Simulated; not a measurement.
# Tl2Br: a trial structure relaxed

Aim: relax Tl2Br from this start, AlB2 type (P6/mmm, No. 191), and see where it ends.

Computed with an electronic-structure code (DFT PBE, scalar-relativistic, plane waves, PAW, unless a step's input says otherwise).

## 1. The structure to begin with

It takes space group P6/mmm (No. 191, hexagonal). Conventional cell: a = 4.449 Å, b = 4.449 Å, c = 4.804 Å, α = 90.00°, β = 90.00°, γ = 120.00°. Tl (site symmetry -6m2) has 3 Tl at 2.57 Å and 6 Br at 3.52 Å as nearest neighbours. Br (site symmetry 6/mmm) has 12 Tl at 3.52 Å as nearest neighbours.

Structure file:

```
Tl Br
1.0
     4.44919    0.00000    0.00000
    -2.22460    3.85311    0.00000
     0.00000    0.00000    4.80395
Tl Br
2 1
Cartesian
  0.0000 2.5687 2.4020
  2.2246 1.2844 2.4020
  0.0000 0.0000 0.0000
```

## 2. A first look at the start

Contents of input.yaml:

```yaml
crystal:
  lattice:
    - [4.449193019, 0.0, 0.0]
    - [-2.2245965095, 3.8531141808, 0.0]
    - [0.0, 0.0, 4.8039459507]
  atoms:
    - { symbol: Tl, position: [0.3333333333, 0.6666666667, 0.5] }
    - { symbol: Tl, position: [0.6666666667, 0.3333333333, 0.5] }
    - { symbol: Br, position: [0.0, 0.0, 0.0] }
basis:
  ecutwfc: 420
kpoints:
  mp_grid: { grid: [6, 6, 4] }
hamiltonian:
  xc: pbe
scf:
  occupations: { method: gaussian, width: 0.1 }
  lower_state_search: "off"
output:
  forces: true
  stress: true
  eigenvalues: true
```

The run is started by

```
dft run input.yaml --threads 1 --pin off --max-ram 2560MiB --backend cpu --events-out ev --progress --plain --runs-dir out
```

Log, shortened:

```text
Warning: RAYON_NUM_THREADS=1 ignored (pool sized by the plan → 1); use --threads N
[...]
Pseudopotentials: kind: paw
Pseudopotential: Tl, paw, valence charge 13, recommended cutoff 420 eV (normal), Tl.paw
Pseudopotential: Br, paw, valence charge 7, recommended cutoff 420 eV (normal), Br.paw
Functional definition: PBE
[...]
Crystal: 3 atoms, lattice volume = 82.355 Å³
Basis set: ecut = 420 eV, 1595 PW (Γ), exchange–correlation on 60×60×72 points (8 copies of the dense FFT grid, shifted against one another)
Bands: 21, of which v1, the nominal top of the filled ones, is band 17 counted from 1 (16 counted from 0)
Symmetry: 24 space group operations
Space group: P6/mmm (ITA 191), of the structure as read, at distance tolerance 4.4e-5 Å
[...]
E sigma→0 (E₀):  -25670.349451 eV
Entropy (-TS):   -0.002110 eV (-0.703 meV/atom)
Fermi energy:    9.291634 eV
[...]
--- Forces (eV/Å), atoms counted from 1 ---
  atom   1  Tl    -0.00000000    -0.00000000     0.00000000
  atom   2  Tl     0.00000000     0.00000000     0.00000000
  atom   3  Br    -0.00000000     0.00000000     0.00000000
[...]
--- Stress (GPa, compression-positive) ---
       25.025736       0.000000       0.000000
        0.000000      25.025736       0.000000
        0.000000       0.000000       3.389053
  P = ⅓ Tr σ = 17.8135 GPa (178.135 kbar)
--- Band table (eV; the first three rows and the last of 21) ---
  k-point 0: bands = ["-6.2524", "-4.1780", "-3.6647", "-3.6647", "-3.4841", "-3.4841", "-2.9632", "-2.9632", "-2.4369", "-2.4369", "-2.3352", "-0.1136", "4.9184", "6.2352", "6.2352", "9.9692", "10.7209", "10.7209", "11.3251", "13.2254", "16.2328"]
[...]
```

It took 2.4 s on 1 thread of Arm Neoverse V1, shared host; peak memory 0.31 GiB.

The probe gives pressure 17.8 GPa, largest force 0.00 eV/Å, gap on this mesh none (metal). With stress or forces this large, a rough relaxation on a coarse mesh goes ahead of the careful one.

## 3. Rough relaxation on the coarse mesh

input.yaml: that of step 2 with these lines changed.

```diff
@@ -22 +22,6 @@
   eigenvalues: true
+relax:
+  adjacent_minimum: "off"
+  f_tol: 0.04
+  max_steps: 70
+  cell: { stress_tol: 0.4 }
```

The run is started by

```
dft run input.yaml --threads 1 --pin off --max-ram 2560MiB --backend cpu --events-out ev --progress --plain --runs-dir out
```

Log:

```text
Warning: RAYON_NUM_THREADS=1 ignored (pool sized by the plan → 1); use --threads N
Engine: dft, aarch64-unknown-linux-gnu
[... 4 set-up lines as earlier in the session ...]
  parameter kappa = 0.804
  parameter beta = 0.06672455060314922
  exchange = pbe_x(kappa = kappa, mu = beta*pi^2/3)
  correlation = pbe_c(beta = beta)
Crystal: 3 atoms, lattice volume = 82.355 Å³
Basis set: ecut = 420 eV, 1595 PW (Γ), exchange–correlation on 60×60×72 points (8 copies of the dense FFT grid, shifted against one another)
Bands: 21, of which v1, the nominal top of the filled ones, is band 17 counted from 1 (16 counted from 0)
[... 2 set-up lines as earlier in the session ...]
k-points: 21 of 144
Non-local potential: Tl, projectors of the file, l = 0: 2, l = 1: 2, l = 2: 2, l = 3: 1
Non-local potential: Br, projectors of the file, l = 0: 2, l = 1: 2, l = 2: 2
PAW form: soft (Blöchl's): semilocal exchange-correlation on the pseudo side does not see the compensation charge
PAW one-centre angular grid: Tl, 590 points (default); XC on 64 Gauss nodes
PAW one-centre angular grid: Br, 110 points (default); XC on 64 Gauss nodes
Initial density: superposition of atomic densities (neutral atoms: chi_scale 0, normalization atom), corrected by the library's trained network
Initial wavefunctions: pseudopotential atomic-orbital guess
Functional: x = pbe(κ = 0.804, μ = 0.2195149727645171), c = pbe(β = 0.06672455060314922)
SCF iter   1: F=—  HF=-25670.350549 eV  |F-HF|=—  |Δ(HF+E_count)|=         —  Δρ=1.69e-3  dr2=3.21e-3  ethr=1.77e-3  ⟨swp⟩=6.4  Hψ=2357  notcnv=0
preconditioner: auto → Resta (q_TF=auto, 2.343 Å⁻¹)  ε∞=4.0  [insulator: Δε(μ)=0.213 eV  Ē_g=13.549 eV  σ=0.100 eV  W_gap=0.86  n_scr=20 (ndim 8)  ℏωp=23.5 eV  f_vac=0.006  D(μ)=0.44/eV (n_scr^D=0)  ε∞_Penn≈4.0]
SCF iter   2: F=—  HF=-25670.350132 eV  |F-HF|=—  |Δ(HF+E_count)|=   4.17e-4  Δρ=1.02e-3  dr2=1.09e-3  ethr=9.72e-6  ⟨swp⟩=2.0  Hψ=946  notcnv=0
SCF iter   3: F=—  HF=-25670.350461 eV  |F-HF|=—  |Δ(HF+E_count)|=   3.29e-4  Δρ=2.19e-4  dr2=6.21e-5  ethr=3.29e-6  ⟨swp⟩=2.9  Hψ=766  notcnv=0
SCF iter   4: F=—  HF=-25670.350501 eV  |F-HF|=—  |Δ(HF+E_count)|=   4.06e-5  Δρ=5.76e-5  dr2=3.52e-6  ethr=1.88e-7  ⟨swp⟩=2.1  Hψ=600  notcnv=0
SCF iter   5: F=—  HF=-25670.350505 eV  |F-HF|=—  |Δ(HF+E_count)|=   4.17e-6  Δρ=1.85e-5  dr2=3.53e-7  ethr=1.07e-8  ⟨swp⟩=2.0  Hψ=744  notcnv=0
SCF iter   6: F=-25670.350506 eV  HF=-25670.350506 eV  |F-HF|=7.66e-9  |Δ(HF+E_count)|=   5.02e-7  Δρ=2.47e-6  dr2=4.26e-9  ethr=3.03e-10  ⟨swp⟩=7.7  Hψ=2148  notcnv=0
SCF 1 converged in 6 iterations: F = -25670.350506 eV  dr2 = 4.26e-9
relax step   1: F+E_penalty+E_count = -25670.35050595 eV  Δ(F+E_penalty+E_count) = +0.000e0 eV  max|allowed force component| = 1.357e-16 eV/Å  Δτ_max = 0.0000 Å  P = +17.814 GPa  Ω = 82.355 Å³  (6 SCF iters, dr2 threshold 1.00e-7 eV, accepted)
Crystal: 3 atoms, lattice volume = 90.967 Å³
Basis set: ecut = 420 eV, 1775 PW (Γ), exchange–correlation on 60×60×72 points (8 copies of the dense FFT grid, shifted against one another)
Initial density: handed on by an earlier stage of this run
Initial wavefunctions: those handed on with the density
iter 1 solved again at ethr=1.41e-4 eV; its pass at ethr=3.10e-3 eV (dr2=4.64e-2 eV) is discarded
SCF iter   1: F=—  HF=-25671.329298 eV  |F-HF|=—  |Δ(HF+E_count)|=         —  Δρ=4.92e-3  dr2=4.66e-2  ethr=1.41e-4  ⟨swp⟩=1.0  Hψ=2898  notcnv=0
preconditioner: auto → Kerker (q_TF=auto, 2.304 Å⁻¹)  [metal: Δε(μ)=0.082 eV  Ē_g=13.041 eV  σ=0.100 eV  W_gap=0.42  n_scr=20 (ndim 8)  ℏωp=22.4 eV  f_vac=0.020  D(μ)=0.63/eV (n_scr^D=0)]
SCF iter   2: F=—  HF=-25671.322243 eV  |F-HF|=—  |Δ(HF+E_count)|=   7.06e-3  Δρ=3.11e-3  dr2=2.15e-2  ethr=1.41e-4  ⟨swp⟩=1.0  Hψ=441  notcnv=0
SCF iter   3: F=—  HF=-25671.316077 eV  |F-HF|=—  |Δ(HF+E_count)|=   6.17e-3  Δρ=8.23e-4  dr2=2.19e-3  ethr=6.52e-5  ⟨swp⟩=2.2  Hψ=565  notcnv=0
SCF iter   4: F=—  HF=-25671.315433 eV  |F-HF|=—  |Δ(HF+E_count)|=   6.45e-4  Δρ=3.42e-4  dr2=3.18e-4  ethr=6.64e-6  ⟨swp⟩=2.2  Hψ=751  notcnv=0
SCF iter   5: F=—  HF=-25671.315457 eV  |F-HF|=—  |Δ(HF+E_count)|=   2.48e-5  Δρ=1.40e-4  dr2=4.28e-5  ethr=9.62e-7  ⟨swp⟩=2.1  Hψ=597  notcnv=0
SCF iter   6: F=—  HF=-25671.315489 eV  |F-HF|=—  |Δ(HF+E_count)|=   3.14e-5  Δρ=5.04e-5  dr2=3.89e-6  ethr=1.30e-7  ⟨swp⟩=2.0  Hψ=761  notcnv=0
SCF iter   7: F=-25671.315493 eV  HF=-25671.315493 eV  |F-HF|=2.13e-8  |Δ(HF+E_count)|=   4.50e-6  Δρ=1.19e-5  dr2=2.27e-7  ethr=9.09e-10  ⟨swp⟩=5.5  Hψ=2452  notcnv=0
SCF 2 converged in 7 iterations: F = -25671.315493 eV  dr2 = 2.27e-7
relax step   2: F+E_penalty+E_count = -25671.31549334 eV  Δ(F+E_penalty+E_count) = -9.650e-1 eV  max|allowed force component| = 1.542e-16 eV/Å  Δτ_max = 0.0000 Å  P = +9.516 GPa  Ω = 90.967 Å³  energy of the carried Pulay correction = -2.792e-3 eV  (7 SCF iters, dr2 threshold 3.00e-7 eV, accepted)
Crystal: 3 atoms, lattice volume = 98.999 Å³
Basis set: ecut = 420 eV, 1929 PW (Γ), exchange–correlation on 60×60×72 points (8 copies of the dense FFT grid, shifted against one another)
iter 1 solved again at ethr=1.13e-4 eV; its pass at ethr=3.10e-3 eV (dr2=3.74e-2 eV) is discarded
SCF iter   1: F=—  HF=-25671.867736 eV  |F-HF|=—  |Δ(HF+E_count)|=         —  Δρ=3.84e-3  dr2=3.77e-2  ethr=1.13e-4  ⟨swp⟩=1.1  Hψ=2875  notcnv=0
preconditioner: auto → Resta (q_TF=auto, 2.272 Å⁻¹)  ε∞=3.9  [insulator: Δε(μ)=0.177 eV  Ē_g=12.632 eV  σ=0.100 eV  W_gap=0.64  n_scr=20 (ndim 8)  ℏωp=21.4 eV  f_vac=0.027  D(μ)=0.67/eV (n_scr^D=0)  ε∞_Penn≈3.9]
SCF iter   2: F=—  HF=-25671.858326 eV  |F-HF|=—  |Δ(HF+E_count)|=   9.41e-3  Δρ=1.91e-3  dr2=8.13e-3  ethr=1.13e-4  ⟨swp⟩=2.0  Hψ=477  notcnv=0
SCF iter   3: F=—  HF=-25671.855918 eV  |F-HF|=—  |Δ(HF+E_count)|=   2.41e-3  Δρ=5.42e-4  dr2=6.72e-4  ethr=2.46e-5  ⟨swp⟩=2.2  Hψ=604  notcnv=0
SCF iter   4: F=—  HF=-25671.855748 eV  |F-HF|=—  |Δ(HF+E_count)|=   1.70e-4  Δρ=1.03e-4  dr2=1.74e-5  ethr=2.04e-6  ⟨swp⟩=2.1  Hψ=666  notcnv=0
SCF iter   5: F=—  HF=-25671.855729 eV  |F-HF|=—  |Δ(HF+E_count)|=   1.95e-5  Δρ=2.87e-5  dr2=1.24e-6  ethr=5.28e-8  ⟨swp⟩=2.3  Hψ=778  notcnv=0
SCF iter   6: F=-25671.855730 eV  HF=-25671.855730 eV  |F-HF|=1.96e-7  |Δ(HF+E_count)|=   9.74e-7  Δρ=9.30e-6  dr2=1.22e-7  ethr=9.09e-10  ⟨swp⟩=7.1  Hψ=2162  notcnv=0
SCF 3 converged in 6 iterations: F = -25671.855730 eV  dr2 = 1.22e-7
relax step   3: F+E_penalty+E_count = -25671.85573001 eV  Δ(F+E_penalty+E_count) = -5.402e-1 eV  max|allowed force component| = 1.850e-16 eV/Å  Δτ_max = 0.0000 Å  P = +4.399 GPa  Ω = 98.999 Å³  energy of the carried Pulay correction = -5.115e-3 eV  (6 SCF iters, dr2 threshold 3.00e-7 eV, accepted)
[... from here on, the SCF cycles and remarks between the steps are left out ...]
relax step   4: F+E_penalty+E_count = -25672.11243761 eV  Δ(F+E_penalty+E_count) = -2.567e-1 eV  max|allowed force component| = 4.626e-17 eV/Å  Δτ_max = 0.0000 Å  P = +1.435 GPa  Ω = 104.669 Å³  energy of the carried Pulay correction = -6.772e-3 eV  (6 SCF iters, dr2 threshold 3.00e-7 eV, accepted)
relax step   5: F+E_penalty+E_count = -25672.15731997 eV  Δ(F+E_penalty+E_count) = -4.488e-2 eV  max|allowed force component| = 7.401e-17 eV/Å  Δτ_max = 0.0000 Å  P = -0.898 GPa  Ω = 108.700 Å³  energy of the carried Pulay correction = -8.029e-3 eV  (5 SCF iters, dr2 threshold 3.00e-7 eV, accepted)
relax step   6: F+E_penalty+E_count = -25672.16652963 eV  Δ(F+E_penalty+E_count) = -9.210e-3 eV  max|allowed force component| = 6.476e-17 eV/Å  Δτ_max = 0.0000 Å  P = -0.176 GPa  Ω = 106.806 Å³  energy of the carried Pulay correction = -7.555e-3 eV  (5 SCF iters, dr2 threshold 3.00e-7 eV, accepted)
relax step   7: F+E_penalty+E_count = -25672.21148641 eV  Δ(F+E_penalty+E_count) = -4.496e-2 eV  max|allowed force component| = 7.093e-17 eV/Å  Δτ_max = 0.0000 Å  P = +0.609 GPa  Ω = 106.806 Å³  stress off target by 9.86e-1 GPa  SCF on the basis re-selected at this cell (its energy is not comparable with the rows above)  (5 SCF iters)
relax step   8: F+E_penalty+E_count = -25672.22347734 eV  Δ(F+E_penalty+E_count) = -1.199e-2 eV  max|allowed force component| = 6.168e-18 eV/Å  Δτ_max = 0.0000 Å  P = +0.228 GPa  Ω = 107.946 Å³  energy of the carried Pulay correction = -1.961e-4 eV  (5 SCF iters, dr2 threshold 3.00e-7 eV, accepted)
relax step   9: F+E_penalty+E_count = -25672.23030359 eV  Δ(F+E_penalty+E_count) = -6.826e-3 eV  max|allowed force component| = 1.049e-16 eV/Å  Δτ_max = 0.0000 Å  P = -0.099 GPa  Ω = 108.519 Å³  energy of the carried Pulay correction = -2.968e-4 eV  (6 SCF iters, dr2 threshold 3.00e-7 eV, accepted)
relax step  10: F+E_penalty+E_count = -25672.23598058 eV  Δ(F+E_penalty+E_count) = -5.677e-3 eV  max|allowed force component| = 6.168e-18 eV/Å  Δτ_max = 0.0000 Å  P = -0.265 GPa  Ω = 107.807 Å³  energy of the carried Pulay correction = -1.850e-4 eV  (7 SCF iters, accepted)
relax step  11: F+E_penalty+E_count = -25672.25262679 eV  Δ(F+E_penalty+E_count) = -1.665e-2 eV  max|allowed force component| = 4.163e-17 eV/Å  Δτ_max = 0.0000 Å  P = -0.280 GPa  Ω = 104.788 Å³  energy of the carried Pulay correction = +3.201e-4 eV  (6 SCF iters, dr2 threshold 3.00e-7 eV, accepted)
relax step  12: F+E_penalty+E_count = -25672.27044114 eV  Δ(F+E_penalty+E_count) = -1.781e-2 eV  max|allowed force component| = 4.626e-17 eV/Å  Δτ_max = 0.0000 Å  P = -0.165 GPa  Ω = 101.461 Å³  energy of the carried Pulay correction = +9.085e-4 eV  (6 SCF iters, dr2 threshold 3.00e-7 eV, accepted)
relax step  13: F+E_penalty+E_count = -25672.28846206 eV  Δ(F+E_penalty+E_count) = -1.802e-2 eV  max|allowed force component| = 6.168e-18 eV/Å  Δτ_max = 0.0000 Å  P = +0.257 GPa  Ω = 97.884 Å³  energy of the carried Pulay correction = +1.580e-3 eV  (6 SCF iters, dr2 threshold 3.00e-7 eV, accepted)
relax step  14: F+E_penalty+E_count = -25672.28786461 eV  Δ(F+E_penalty+E_count) = +5.975e-4 eV  max|allowed force component| = 2.236e-17 eV/Å  Δτ_max = 0.0000 Å  P = -0.196 GPa  Ω = 100.342 Å³  energy of the carried Pulay correction = +1.109e-3 eV  (5 SCF iters, dr2 threshold 3.00e-7 eV, rejected (line search))
relax step  15: F+E_penalty+E_count = -25672.28966246 eV  Δ(F+E_penalty+E_count) = -1.200e-3 eV  max|allowed force component| = 4.626e-18 eV/Å  Δτ_max = 0.0000 Å  P = -0.010 GPa  Ω = 99.200 Å³  energy of the carried Pulay correction = +1.324e-3 eV  (7 SCF iters, accepted)
Basis set: ecut = 420 eV, 1907 PW (Γ), exchange–correlation on 80×80×48 points (8 copies of the dense FFT grid, shifted against one another)
iter 1 solved again at ethr=4.82e-8 eV; its pass at ethr=3.10e-3 eV (dr2=1.59e-5 eV) is discarded
SCF iter   1: F=—  HF=-25672.289784 eV  |F-HF|=—  |Δ(HF+E_count)|=         —  Δρ=1.45e-4  dr2=2.36e-6  ethr=4.82e-8  ⟨swp⟩=4.5  Hψ=3768  notcnv=0
preconditioner: auto → Kerker (q_TF=auto, 2.271 Å⁻¹)  [metal: Δε(μ)=0.101 eV  Ē_g=12.109 eV  σ=0.100 eV  W_gap=0.46  n_scr=26 (ndim 8)  ℏωp=21.4 eV  f_vac=0.000  D(μ)=2.14/eV (n_scr^D=8)]
SCF iter   2: F=—  HF=-25672.289809 eV  |F-HF|=—  |Δ(HF+E_count)|=   2.50e-5  Δρ=7.65e-5  dr2=6.54e-7  ethr=7.15e-9  ⟨swp⟩=2.4  Hψ=677  notcnv=0
SCF iter   3: F=-25672.289819 eV  HF=-25672.289819 eV  |F-HF|=4.22e-9  |Δ(HF+E_count)|=   9.17e-6  Δρ=1.72e-6  dr2=7.25e-10  ethr=5.82e-12  ⟨swp⟩=5.7  Hψ=2742  notcnv=0
SCF 16 converged in 3 iterations: F = -25672.289819 eV  dr2 = 7.25e-10
relax step  16: F+E_penalty+E_count = -25672.28981863 eV  Δ(F+E_penalty+E_count) = -1.562e-4 eV  max|allowed force component| = 4.626e-18 eV/Å  Δτ_max = 0.0000 Å  P = -0.022 GPa  Ω = 99.200 Å³  stress off target by 4.50e-2 GPa  SCF on the basis re-selected at this cell (its energy is not comparable with the rows above)  (3 SCF iters)
basis re-selected at this cell: Δ(F+E_penalty+E_count) = -1.562e-4 eV, ΔP = -0.012 GPa vs the last step (what re-selecting the basis moved, of the pressure what is left beyond the Pulay correction that the steps carried, after the strain that the cell walked since its last selection, with what the two solves' SCF thresholds leave and, on support functions, any second-order correction that the steps lacked; it is no measure of the basis error at this ecutwfc). The dense FFT grid was sized anew with the basis: this SCF ran on 40×40×24 points, the steps before it on 36×36×30, so part of this shift can come from that change (see relax.cell in the input reference). This SCF's stress stands 4.50e-2 GPa from its target on what of the cell is left free (relax.cell.stress_tol is 4.00e-1 GPa) and its largest allowed force component is 4.63e-18 eV/Å (relax.f_tol is 4.00e-2 eV/Å): within both
SCF converged after 3 iterations
Free energy (F): -25672.289819 eV
Harris-Foulkes:  -25672.289819 eV  (|F-HF|=4.22e-9)
Internal energy: -25672.279121 eV  (E = F + TS)
E sigma→0 (E₀):  -25672.284470 eV
Entropy (-TS):   -0.010698 eV (-3.566 meV/atom)
Fermi energy:    7.256820 eV
--- Per-component energies (eV) ---
  E_band       = -75.824083
  E_kinetic    = 796.805355
  E_local      = -2286.904304  (includes V_loc(G=0)·N_el)
  E_nonlocal   = 705.174223
  E_hartree    = 824.591581
  E_xc         = -724.778036
  E_vxc        = -385.893044  (∫ρ·V_xc dr)
  E_paw        = -22573.178606  (= ΣΔE_a)
  E_vpaw       = -554.189113  (= ΣTr[D̂ρ^β])
  E_aug_tail   = 0.000066  (compensation charges beyond the density's cutoff)
  E_ewald      = -2413.989399
  E_smearing   = -0.010698  (= −TS)
  E_closure    = -0.000000  (closes the sum)
  Σ components = -25672.289819   (vs F -25672.289819, Δ=0.00e0)
--- Forces (eV/Å), atoms counted from 1 ---
  atom   1  Tl    -0.00000000     0.00000000     0.00000000
  atom   2  Tl    -0.00000000     0.00000000     0.00000000
  atom   3  Br     0.00000000     0.00000000     0.00000000
  max |Σ_I F_I| component: 1.39e-17 eV/Å
--- Stress (GPa, compression-positive) ---
       -0.044977       0.000000       0.000000
        0.000000      -0.044977       0.000000
        0.000000       0.000000       0.025064
  P = ⅓ Tr σ = -0.0216 GPa (-0.216 kbar)
--- Band table (eV; the first three rows and the last of 21) ---
  k-point 0: bands = ["-7.7804", "-5.1477", "-4.9520", "-4.9520", "-4.9222", "-4.7836", "-4.7836", "-4.7741", "-4.7741", "-4.6329", "-4.6329", "-1.1365", "2.4450", "3.7381", "3.7381", "5.8547", "6.5039", "6.5039", "12.1632", "12.1632", "12.7031"]
  k-point 1: bands = ["-7.5804", "-4.9812", "-4.9440", "-4.9440", "-4.8748", "-4.8748", "-4.7626", "-4.7626", "-4.7002", "-4.7002", "-4.6919", "-0.5816", "3.0774", "4.0714", "4.0714", "4.5064", "7.2670", "7.2670", "8.3640", "11.6164", "11.6164"]
  k-point 2: bands = ["-7.3595", "-4.9682", "-4.9682", "-4.9305", "-4.9305", "-4.8343", "-4.7728", "-4.7728", "-4.7440", "-4.7440", "-4.4580", "0.2285", "3.9620", "4.2558", "4.4698", "4.4698", "5.2393", "8.4182", "8.4182", "8.4187", "10.7857"]
  k-point 20: bands = ["-7.3652", "-5.1097", "-4.9626", "-4.9359", "-4.9359", "-4.8772", "-4.8772", "-4.7378", "-4.5391", "-4.5326", "-4.5326", "1.8104", "1.8104", "2.9420", "3.9310", "3.9310", "7.3331", "7.3331", "8.3595", "10.8079", "10.8079"]
--- Relaxed structure (14 steps of the walk, 13 accepted, 2 SCFs on fresh bases) ---
  F+E_penalty+E_count = -25672.28981863 eV   max|allowed force component| = 4.626e-18 eV/Å   (the final SCF, on the basis selected at the relaxed cell)
  cell:  # Å, volume = 99.2002 Å³
    - [5.713575756793607, -6.010362102652022e-34, 0.0]
    - [-2.8567878783968035, 4.948101751830163, 0.0]
    - [0.0, 0.0, 3.5088591896958627]
  atoms:
    - { symbol: Tl, position: [0.33333333333333326, 0.6666666666666665, 0.49999999999999994] }
    - { symbol: Tl, position: [0.6666666666666666, 0.33333333333333326, 0.49999999999999994] }
    - { symbol: Br, position: [2.413440238435425e-34, -3.0129077872102693e-34, 0.0] }
```

Run time: 45 s. Hardware: 1 thread of Arm Neoverse V1, shared host; peak memory 0.34 GiB.

Relaxation path:

| step | energy from step 1 (eV/cell) | largest force component (eV/Å) | pressure (GPa) | volume (Å³) |
| --- | --- | --- | --- | --- |
| 1 | 0.0000 | 0.0000 | 17.81 | 82.36 |
| 2 | -0.9650 | 0.0000 | 9.52 | 90.97 |
| 3 | -1.5052 | 0.0000 | 4.40 | 99.00 |
| 4 | -1.7619 | 0.0000 | 1.44 | 104.67 |
| 5 | -1.8068 | 0.0000 | -0.90 | 108.70 |
| 6 | -1.8160 | 0.0000 | -0.18 | 106.81 |
| 7 | -1.8610 | 0.0000 | 0.61 | 106.81 |
| 8 | -1.8730 | 0.0000 | 0.23 | 107.95 |
| 9 | -1.8798 | 0.0000 | -0.10 | 108.52 |
| 10 | -1.8855 | 0.0000 | -0.27 | 107.81 |
| 11 | -1.9021 | 0.0000 | -0.28 | 104.79 |
| 12 | -1.9199 | 0.0000 | -0.16 | 101.46 |
| 13 | -1.9380 | 0.0000 | 0.26 | 97.88 |
| 14 | -1.9374 | 0.0000 | -0.20 | 100.34 |
| 15 | -1.9392 | 0.0000 | -0.01 | 99.20 |
| 16 | -1.9393 | 0.0000 | -0.02 | 99.20 |

Step 1 is the start. Steps 7, 16 each repeat the geometry before them on a plane-wave basis chosen anew, so the energy can jump there without any move. Step 14 was tried and not accepted.

|  | before | after | change |
| --- | --- | --- | --- |
| a (Å) | 4.449 | 5.714 | +28.4 % |
| b (Å) | 4.449 | 5.714 | +28.4 % |
| c (Å) | 4.804 | 3.509 | -27.0 % |
| volume (Å³/atom) | 27.45 | 33.07 | +20.5 % |
| shortest distance (Å) | 2.569 | 3.299 | +28.4 % |
| space group (0.01 Å) | P6/mmm | P6/mmm | same |


The run keeps the 24 symmetry operations of the start, so it could not have lowered the symmetry.

(Continued in part 2 of 4.)
